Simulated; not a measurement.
# Y6Ga3As: from a guess to a relaxed structure

The task: take a trial cell of Y6Ga3As to zero force and stress.

Program: an electronic-structure code. Level of theory: DFT PBE, scalar-relativistic, plane waves, PAW. These are calculated values, not measurements.

### Step 1. Starting point

The structure is cubic, space group Im-3m (No. 229). Conventional cell: a = 8.064 Å, b = 8.064 Å, c = 8.064 Å, α = 90.00°, β = 90.00°, γ = 90.00°. Around Y (site symmetry 4mm) lie 1 As at 1.99 Å and 1 Ga at 2.04 Å. Ga (site symmetry 4/mmm) has 2 Y at 2.04 Å in its first shell of neighbours. As (site symmetry m-3m) is surrounded by 6 Y at 1.99 Å.

Coordinates:

```
CELL_PARAMETERS angstrom
-4.03177 4.03177 4.03177
4.03177 -4.03177 4.03177
4.03177 4.03177 -4.03177
ATOMIC_POSITIONS crystal
Y 0.00000 0.75259 0.75259
Y 0.00000 0.24741 0.24741
Y 0.75259 0.00000 0.75259
Y 0.24741 0.00000 0.24741
Y 0.75259 0.75259 0.00000
Y 0.24741 0.24741 0.00000
Ga 0.00000 0.50000 0.50000
Ga 0.50000 0.00000 0.50000
Ga 0.50000 0.50000 0.00000
As 0.00000 0.00000 0.00000
```

A structure generator made this guess: random cell by space group and Wyckoff sites (Im-3m, No. 229). Lengths come from tabulated atomic sizes and are only a guess.

### Step 2. Probe: one point on a coarse mesh

Input file input.yaml:

```yaml
crystal:
  lattice:
    - [-4.03177384, 4.03177384, 4.03177384]
    - [4.03177384, -4.03177384, 4.03177384]
    - [4.03177384, 4.03177384, -4.03177384]
  atoms:
    - { symbol: "Y", position: [0.0, 0.75259342, 0.75259342] }
    - { symbol: "Y", position: [0.0, 0.24740658, 0.24740658] }
    - { symbol: "Y", position: [0.75259342, 0.0, 0.75259342] }
    - { symbol: "Y", position: [0.24740658, 0.0, 0.24740658] }
    - { symbol: "Y", position: [0.75259342, 0.75259342, 0.0] }
    - { symbol: "Y", position: [0.24740658, 0.24740658, 0.0] }
    - { symbol: Ga, position: [0.0, 0.5, 0.5] }
    - { symbol: Ga, position: [0.5, 0.0, 0.5] }
    - { symbol: Ga, position: [0.5, 0.5, 0.0] }
    - { symbol: As, position: [0.0, 0.0, 0.0] }
basis:
  ecutwfc: 420
kpoints:
  mp_grid: { grid: [4, 4, 4] }
hamiltonian:
  xc: pbe
scf:
  occupations: { method: gaussian, width: 0.1 }
  lower_state_search: "off"
output:
  forces: true
  stress: true
  eigenvalues: true
```

Run with:

```sh
$ dft run input.yaml --threads 1 --pin off --max-ram 2560MiB --backend cpu --events-out ev --progress --plain --runs-dir out
```

Standard output (excerpt; [...] marks lines left out):

```text
[...]
SCF converged after 9 iterations
Free energy (F): -39240.917665 eV
[...]
E sigma→0 (E₀):  -39240.896678 eV
Entropy (-TS):   -0.041974 eV (-4.197 meV/atom)
Fermi energy:    9.158972 eV
[...]
--- Forces (eV/Å), atoms counted from 1 ---
  atom   1  Y    -10.22865192    -0.00000000    -0.00000000
  atom   2  Y     10.22865192     0.00000000    -0.00000000
  atom   3  Y      0.00000000   -10.22865192     0.00000000
  atom   4  Y     -0.00000000    10.22865192    -0.00000000
  atom   5  Y      0.00000000     0.00000000   -10.22865192
  atom   6  Y      0.00000000    -0.00000000    10.22865192
  atom   7  Ga    -0.00000000    -0.00000000     0.00000000
  atom   8  Ga     0.00000000     0.00000000     0.00000000
[...]
--- Stress (GPa, compression-positive) ---
       77.081436       0.000000       0.000000
       -0.000000      77.081436       0.000000
        0.000000      -0.000000      77.081436
  P = ⅓ Tr σ = 77.0814 GPa (770.814 kbar)
--- Band table (eV; the first three rows and the last of 8) ---
[...]
```

It took 10 s on 1 thread of Intel Xeon at 2.80GHz (Skylake/Cascade Lake), shared host; peak memory 0.62 GiB.

From the probe: pressure 77.1 GPa, largest force 10.23 eV/Å, gap on this mesh none (metal). A guess like this is first relaxed loosely on the coarse mesh.

### Step 3. Rough relaxation on the coarse mesh

input.yaml, as its differences from that of step 2:

```diff
@@ -29 +29,6 @@
   eigenvalues: true
+relax:
+  adjacent_minimum: "off"
+  f_tol: 0.04
+  max_steps: 70
+  cell: { stress_tol: 0.4 }
```

Run with:

```sh
$ dft run input.yaml --threads 1 --pin off --max-ram 2560MiB --backend cpu --events-out ev --progress --plain --runs-dir out
```

Standard output:

```text
Warning: RAYON_NUM_THREADS=1 ignored (pool sized by the plan → 1); use --threads N
Engine: dft, x86_64-unknown-linux-gnu
Pseudopotentials: kind: paw
Pseudopotential: Y, paw, valence charge 11, recommended cutoff 420 eV (normal), Y.paw
Pseudopotential: Ga, paw, valence charge 13, recommended cutoff 420 eV (normal), Ga.paw
Pseudopotential: As, paw, valence charge 15, recommended cutoff 420 eV (normal), As.paw
Functional definition: PBE
  parameter kappa = 0.804
  parameter beta = 0.06672455060314922
  exchange = pbe_x(kappa = kappa, mu = beta*pi^2/3)
  correlation = pbe_c(beta = beta)
Crystal: 10 atoms, lattice volume = 262.149 Å³
Basis set: ecut = 420 eV, 5089 PW (Γ), exchange–correlation on 96×96×96 points (8 copies of the dense FFT grid, shifted against one another)
Bands: 72, of which v1, the nominal top of the filled ones, is band 60 counted from 1 (59 counted from 0)
Symmetry: 48 space group operations
Space group: Im-3m (ITA 229), of the structure as read, at distance tolerance 6.4e-5 Å
k-points: 8 of 64
Non-local potential: Y, projectors of the file, l = 0: 3, l = 1: 2, l = 2: 2, l = 3: 1
Non-local potential: Ga, projectors of the file, l = 0: 2, l = 1: 2, l = 2: 3, l = 3: 1
Non-local potential: As, projectors of the file, l = 0: 2, l = 1: 2, l = 2: 3, l = 3: 1
PAW form: soft (Blöchl's): semilocal exchange-correlation on the pseudo side does not see the compensation charge
PAW one-centre angular grid: Y, 590 points (default); XC on 64 Gauss nodes
PAW one-centre angular grid: Ga, 590 points (default); XC on 64 Gauss nodes
PAW one-centre angular grid: As, 590 points (default); XC on 64 Gauss nodes
Initial density: superposition of atomic densities (neutral atoms: chi_scale 0, normalization atom), corrected by the library's trained network
Initial wavefunctions: pseudopotential atomic-orbital guess
Functional: x = pbe(κ = 0.804, μ = 0.2195149727645171), c = pbe(β = 0.06672455060314922)
SCF iter   1: F=—  HF=-39241.171336 eV  |F-HF|=—  |Δ(HF+E_count)|=         —  Δρ=1.66e-2  dr2=1.11e0  ethr=1.77e-3  ⟨swp⟩=6.6  Hψ=2397  notcnv=0
preconditioner: auto → Kerker (q_TF=auto, 2.395 Å⁻¹)  [metal: Δε(μ)=0.078 eV  Ē_g=10.821 eV  σ=0.100 eV  W_gap=0.38  n_scr=54 (ndim 8)  ℏωp=18.1 eV  f_vac=0.000  D(μ)=8.79/eV (n_scr^D=54)]
SCF iter   2: F=—  HF=-39240.975842 eV  |F-HF|=—  |Δ(HF+E_count)|=   1.95e-1  Δρ=8.86e-3  dr2=3.30e-1  ethr=9.24e-4  ⟨swp⟩=2.0  Hψ=1166  notcnv=0  defer=20
SCF iter   3: F=—  HF=-39240.931279 eV  |F-HF|=—  |Δ(HF+E_count)|=   4.46e-2  Δρ=3.85e-3  dr2=5.60e-2  ethr=2.75e-4  ⟨swp⟩=2.0  Hψ=1037  notcnv=0  defer=20
SCF iter   4: F=—  HF=-39240.916042 eV  |F-HF|=—  |Δ(HF+E_count)|=   1.52e-2  Δρ=1.28e-3  dr2=3.41e-3  ethr=4.67e-5  ⟨swp⟩=2.0  Hψ=1015  notcnv=0  defer=20
SCF iter   5: F=—  HF=-39240.917749 eV  |F-HF|=—  |Δ(HF+E_count)|=   1.71e-3  Δρ=5.32e-4  dr2=1.03e-3  ethr=2.84e-6  ⟨swp⟩=2.0  Hψ=1041  notcnv=0  defer=21
SCF iter   6: F=—  HF=-39240.917821 eV  |F-HF|=—  |Δ(HF+E_count)|=   7.17e-5  Δρ=1.75e-4  dr2=8.25e-5  ethr=8.60e-7  ⟨swp⟩=2.0  Hψ=986  notcnv=0  defer=21
SCF iter   7: F=—  HF=-39240.917657 eV  |F-HF|=—  |Δ(HF+E_count)|=   1.64e-4  Δρ=5.19e-5  dr2=8.24e-6  ethr=6.87e-8  ⟨swp⟩=2.0  Hψ=990  notcnv=0  defer=23
SCF iter   8: F=—  HF=-39240.917664 eV  |F-HF|=—  |Δ(HF+E_count)|=   7.31e-6  Δρ=1.23e-5  dr2=4.43e-7  ethr=6.87e-9  ⟨swp⟩=2.0  Hψ=992  notcnv=0  defer=23
SCF iter   9: F=-39240.917665 eV  HF=-39240.917665 eV  |F-HF|=6.65e-9  |Δ(HF+E_count)|=   3.90e-7  Δρ=3.52e-6  dr2=4.88e-8  ethr=8.33e-11  ⟨swp⟩=11.2  Hψ=2524  notcnv=0
SCF 1 converged in 9 iterations: F = -39240.917665 eV  dr2 = 4.88e-8
relax step   1: F+E_penalty+E_count = -39240.91766456 eV  Δ(F+E_penalty+E_count) = +0.000e0 eV  max|allowed force component| = 1.023e1 eV/Å  Δτ_max = 0.0000 Å  P = +77.081 GPa  Ω = 262.149 Å³  (9 SCF iters, dr2 threshold 1.00e-7 eV, accepted)
[... from here on, the SCF cycles and remarks between the steps are left out ...]
relax step   2: F+E_penalty+E_count = -39258.52690855 eV  Δ(F+E_penalty+E_count) = -1.761e1 eV  max|allowed force component| = 7.899e-1 eV/Å  Δτ_max = 0.1002 Å  P = +45.550 GPa  Ω = 302.569 Å³  energy of the carried Pulay correction = -6.923e-3 eV  (9 SCF iters, dr2 threshold 1.00e-6 eV, accepted)
relax step   3: F+E_penalty+E_count = -39268.32445347 eV  Δ(F+E_penalty+E_count) = -9.798e0 eV  max|allowed force component| = 1.468e0 eV/Å  Δτ_max = 0.0408 Å  P = +27.892 GPa  Ω = 346.862 Å³  energy of the carried Pulay correction = -1.346e-2 eV  (9 SCF iters, dr2 threshold 1.00e-6 eV, accepted)
relax step   4: F+E_penalty+E_count = -39274.77057817 eV  Δ(F+E_penalty+E_count) = -6.446e0 eV  max|allowed force component| = 4.765e-1 eV/Å  Δτ_max = 0.0024 Å  P = +15.847 GPa  Ω = 395.172 Å³  energy of the carried Pulay correction = -1.961e-2 eV  (9 SCF iters, dr2 threshold 1.00e-6 eV, accepted)
relax step   5: F+E_penalty+E_count = -39278.54709590 eV  Δ(F+E_penalty+E_count) = -3.777e0 eV  max|allowed force component| = 3.224e-1 eV/Å  Δτ_max = 0.0031 Å  P = +7.677 GPa  Ω = 447.753 Å³  energy of the carried Pulay correction = -2.539e-2 eV  (8 SCF iters, dr2 threshold 1.00e-6 eV, accepted)
relax step   6: F+E_penalty+E_count = -39280.06810296 eV  Δ(F+E_penalty+E_count) = -1.521e0 eV  max|allowed force component| = 5.670e-1 eV/Å  Δτ_max = 0.0175 Å  P = +0.772 GPa  Ω = 504.798 Å³  energy of the carried Pulay correction = -3.080e-2 eV  (8 SCF iters, dr2 threshold 1.00e-6 eV, accepted)
relax step   7: F+E_penalty+E_count = -39280.12448301 eV  Δ(F+E_penalty+E_count) = -5.638e-2 eV  max|allowed force component| = 3.948e-1 eV/Å  Δτ_max = 0.0114 Å  P = -0.241 GPa  Ω = 514.546 Å³  energy of the carried Pulay correction = -3.165e-2 eV  (7 SCF iters, dr2 threshold 1.00e-6 eV, accepted)
relax step   8: F+E_penalty+E_count = -39280.14697497 eV  Δ(F+E_penalty+E_count) = -2.249e-2 eV  max|allowed force component| = 6.325e-2 eV/Å  Δτ_max = 0.0176 Å  P = +0.080 GPa  Ω = 514.065 Å³  energy of the carried Pulay correction = -3.160e-2 eV  (7 SCF iters, dr2 threshold 1.00e-6 eV, accepted)
relax step   9: F+E_penalty+E_count = -39280.14751349 eV  Δ(F+E_penalty+E_count) = -5.385e-4 eV  max|allowed force component| = 9.458e-3 eV/Å  Δτ_max = 0.0025 Å  P = -0.030 GPa  Ω = 514.644 Å³  energy of the carried Pulay correction = -3.165e-2 eV  (7 SCF iters, dr2 threshold 2.50e-7 eV, accepted)
relax step  10: F+E_penalty+E_count = -39282.37132873 eV  Δ(F+E_penalty+E_count) = -2.224e0 eV  max|allowed force component| = 7.535e-3 eV/Å  Δτ_max = 0.0000 Å  P = +5.642 GPa  Ω = 514.644 Å³  stress off target by 5.64e0 GPa  SCF on the basis re-selected at this cell (its energy is not comparable with the rows above)  (10 SCF iters)
relax step  11: F+E_penalty+E_count = -39284.02778164 eV  Δ(F+E_penalty+E_count) = -1.656e0 eV  max|allowed force component| = 1.404e-1 eV/Å  Δτ_max = 0.0364 Å  P = +2.978 GPa  Ω = 578.791 Å³  energy of the carried Pulay correction = -4.073e-3 eV  (8 SCF iters, dr2 threshold 1.00e-6 eV, accepted)
relax step  12: F+E_penalty+E_count = -39284.84730471 eV  Δ(F+E_penalty+E_count) = -8.195e-1 eV  max|allowed force component| = 2.074e-1 eV/Å  Δτ_max = 0.0399 Å  P = +1.208 GPa  Ω = 648.057 Å³  energy of the carried Pulay correction = -9.624e-3 eV  (8 SCF iters, dr2 threshold 1.00e-6 eV, accepted)
relax step  13: F+E_penalty+E_count = -39285.02716450 eV  Δ(F+E_penalty+E_count) = -1.799e-1 eV  max|allowed force component| = 5.353e-2 eV/Å  Δτ_max = 0.0160 Å  P = +0.137 GPa  Ω = 697.249 Å³  energy of the carried Pulay correction = -1.300e-2 eV  (8 SCF iters, dr2 threshold 1.00e-6 eV, accepted)
relax step  14: F+E_penalty+E_count = -39285.02938840 eV  Δ(F+E_penalty+E_count) = -2.224e-3 eV  max|allowed force component| = 7.382e-3 eV/Å  Δτ_max = 0.0001 Å  P = +0.008 GPa  Ω = 702.939 Å³  energy of the carried Pulay correction = -1.336e-2 eV  (7 SCF iters, dr2 threshold 1.79e-7 eV, accepted)
relax step  15: F+E_penalty+E_count = -39285.06362892 eV  Δ(F+E_penalty+E_count) = -3.424e-2 eV  max|allowed force component| = 7.450e-3 eV/Å  Δτ_max = 0.0000 Å  P = +0.115 GPa  Ω = 702.939 Å³  stress off target by 1.15e-1 GPa  SCF on the basis re-selected at this cell (its energy is not comparable with the rows above)  (10 SCF iters)
basis re-selected at this cell: Δ(F+E_penalty+E_count) = -3.424e-2 eV, ΔP = +0.107 GPa vs the last step (what re-selecting the basis moved, of the pressure what is left beyond the Pulay correction that the steps carried, after the strain that the cell walked since its last selection, with what the two solves' SCF thresholds leave and, on support functions, any second-order correction that the steps lacked; it is no measure of the basis error at this ecutwfc). The dense FFT grid was sized anew with the basis: this SCF ran on 72×72×72 points, the steps before it on 60×60×60, so part of this shift can come from that change (see relax.cell in the input reference). This SCF's stress stands 1.15e-1 GPa from its target on what of the cell is left free (relax.cell.stress_tol is 4.00e-1 GPa) and its largest allowed force component is 7.45e-3 eV/Å (relax.f_tol is 4.00e-2 eV/Å): within both
SCF converged after 10 iterations
Free energy (F): -39285.063629 eV
Harris-Foulkes:  -39285.063629 eV  (|F-HF|=1.00e-9)
Internal energy: -39284.967049 eV  (E = F + TS)
E sigma→0 (E₀):  -39285.015339 eV
Entropy (-TS):   -0.096580 eV (-9.658 meV/atom)
Fermi energy:    1.802729 eV
--- Per-component energies (eV) ---
  E_band       = -2033.101351
  E_kinetic    = 2264.570710
  E_local      = -20129.379779  (includes V_loc(G=0)·N_el)
  E_nonlocal   = 890.486847
  E_hartree    = 8830.202613
  E_xc         = -1312.669033
  E_vxc        = -1427.474433  (∫ρ·V_xc dr)
  E_paw        = -24736.665429  (= ΣΔE_a)
  E_vpaw       = -1291.706097  (= ΣTr[D̂ρ^β])
  E_aug_tail   = -0.000336  (compensation charges beyond the density's cutoff)
  E_ewald      = -5091.512643
  E_smearing   = -0.096580  (= −TS)
  E_closure    = 0.000000  (closes the sum)
  Σ components = -39285.063629   (vs F -39285.063629, Δ=0.00e0)
--- Forces (eV/Å), atoms counted from 1 ---
  atom   1  Y     -0.00744985    -0.00000000     0.00000000
  atom   2  Y      0.00744985     0.00000000    -0.00000000
  atom   3  Y      0.00000000    -0.00744985    -0.00000000
  atom   4  Y     -0.00000000     0.00744985     0.00000000
  atom   5  Y     -0.00000000    -0.00000000    -0.00744985
  atom   6  Y     -0.00000000     0.00000000     0.00744985
  atom   7  Ga     0.00000000     0.00000000     0.00000000
  atom   8  Ga     0.00000000    -0.00000000     0.00000000
  atom   9  Ga     0.00000000     0.00000000     0.00000000
  atom  10  As     0.00000000    -0.00000000    -0.00000000
  max |Σ_I F_I| component: 6.07e-18 eV/Å
--- Stress (GPa, compression-positive) ---
        0.114752      -0.000000      -0.000000
       -0.000000       0.114752      -0.000000
        0.000000      -0.000000       0.114752
  P = ⅓ Tr σ = 0.1148 GPa (1.148 kbar)
--- Band table (eV; the first three rows and the last of 8) ---
  k-point 0: bands = ["-41.7395", "-41.7270", "-41.7270", "-41.7270", "-41.7217", "-41.7217", "-33.4352", "-33.4352", "-33.3977", "-33.3977", "-33.3977", "-21.8515", "-21.8515", "-21.8515", "-21.8288", "-21.8288", "-21.8288", "-21.7952", "-21.7952", "-21.7952", "-21.7565", "-21.7565", "-21.7565", "-21.7371", "-21.5409", "-21.5409", "-21.5409", "-21.4809", "-21.4809", "-13.1019", "-13.1019", "-13.1017", "-13.1017", "-13.1017", "-13.1014", "-12.9860", "-12.9860", "-12.9860", "-12.9860", "-12.9860", "-12.9860", "-12.9641", "-12.9619", "-12.9619", "-9.0725", "-3.6460", "-3.5743", "-3.5743", "-1.8391", "-1.8391", "-1.8391", "0.4431", "1.5830", "1.5830", "1.5830", "1.6353", "1.6353", "1.6353", "1.6603", "1.6603", "1.6603", "2.0765", "2.0765", "2.0765", "2.2318", "2.2404", "2.2404", "2.6493", "2.6493", "2.6493", "2.7953", "2.7953"]
[... 3 lines left out ...]
--- Relaxed structure (13 steps of the walk, 13 accepted, 2 SCFs on fresh bases) ---
  F+E_penalty+E_count = -39285.06362892 eV   max|allowed force component| = 7.450e-3 eV/Å   (the final SCF, on the basis selected at the relaxed cell)
  cell:  # Å, volume = 702.9388 Å³
    - [-5.601261490205638, 5.601261490205638, 5.601261490205638]
    - [5.601261490205638, -5.601261490205638, 5.601261490205638]
    - [5.601261490205638, 5.601261490205638, -5.601261490205638]
  atoms:
    - { symbol: Y, position: [4.70600256151746e-21, 0.7621979485316557, 0.7621979485316557] }
    - { symbol: Y, position: [4.706002561517469e-21, 0.23780205146834404, 0.23780205146834404] }
    - { symbol: Y, position: [0.7621979485316557, 2.6219157128451342e-20, 0.7621979485316557] }
    - { symbol: Y, position: [0.23780205146834404, 2.6219157128451045e-20, 0.23780205146834404] }
    - { symbol: Y, position: [0.7621979485316557, 0.7621979485316557, -6.72286080216705e-22] }
    - { symbol: Y, position: [0.23780205146834404, 0.23780205146834404, -6.722860802164628e-22] }
    - { symbol: Ga, position: [4.706002561516476e-21, 0.5, 0.5] }
    - { symbol: Ga, position: [0.5, 2.6219157128450407e-20, 0.5] }
    - { symbol: Ga, position: [0.5, 0.5, -6.722860802163093e-22] }
    - { symbol: As, position: [4.706002561517194e-21, 2.62191571284521e-20, -6.722860802155134e-22] }
```

Wall time 4.1 min (1 thread of Intel Xeon at 2.80GHz (Skylake/Cascade Lake), shared host); peak memory 1.1 GiB.

The steps of the relaxation:

```csv
step,energy from step 1 (eV/cell),largest force component (eV/Å),pressure (GPa),volume (Å³)
1,0.0000,10.2287,77.08,262.15
2,-17.6092,0.7899,45.55,302.57
3,-27.4068,1.4684,27.89,346.86
4,-33.8529,0.4765,15.85,395.17
5,-37.6294,0.3224,7.68,447.75
6,-39.1504,0.5670,0.77,504.80
7,-39.2068,0.3948,-0.24,514.55
8,-39.2293,0.0633,0.08,514.06
9,-39.2298,0.0095,-0.03,514.64
10,-41.4537,0.0075,5.64,514.64
11,-43.1101,0.1404,2.98,578.79
12,-43.9296,0.2074,1.21,648.06
13,-44.1095,0.0535,0.14,697.25
14,-44.1117,0.0074,0.01,702.94
15,-44.1460,0.0075,0.11,702.94
```

Step 1 is the start. Steps 10, 15 each repeat the geometry before them on a plane-wave basis chosen anew, so the energy can jump there without any move.

Lengths and angles in the start's conventional setting:

|  | before | after | change |
| --- | --- | --- | --- |
| a (Å) | 8.064 | 11.203 | +38.9 % |
| b (Å) | 8.064 | 11.203 | +38.9 % |
| c (Å) | 8.064 | 11.203 | +38.9 % |
| volume (Å³/atom) | 26.21 | 70.29 | +168.1 % |
| shortest distance (Å) | 1.995 | 2.664 | +33.5 % |
| space group (0.01 Å) | Im-3m | Im-3m | same |

Forces and stress were held to the start's 48 operations: a distortion of lower symmetry was not tested.

[end of part 1 of 2]
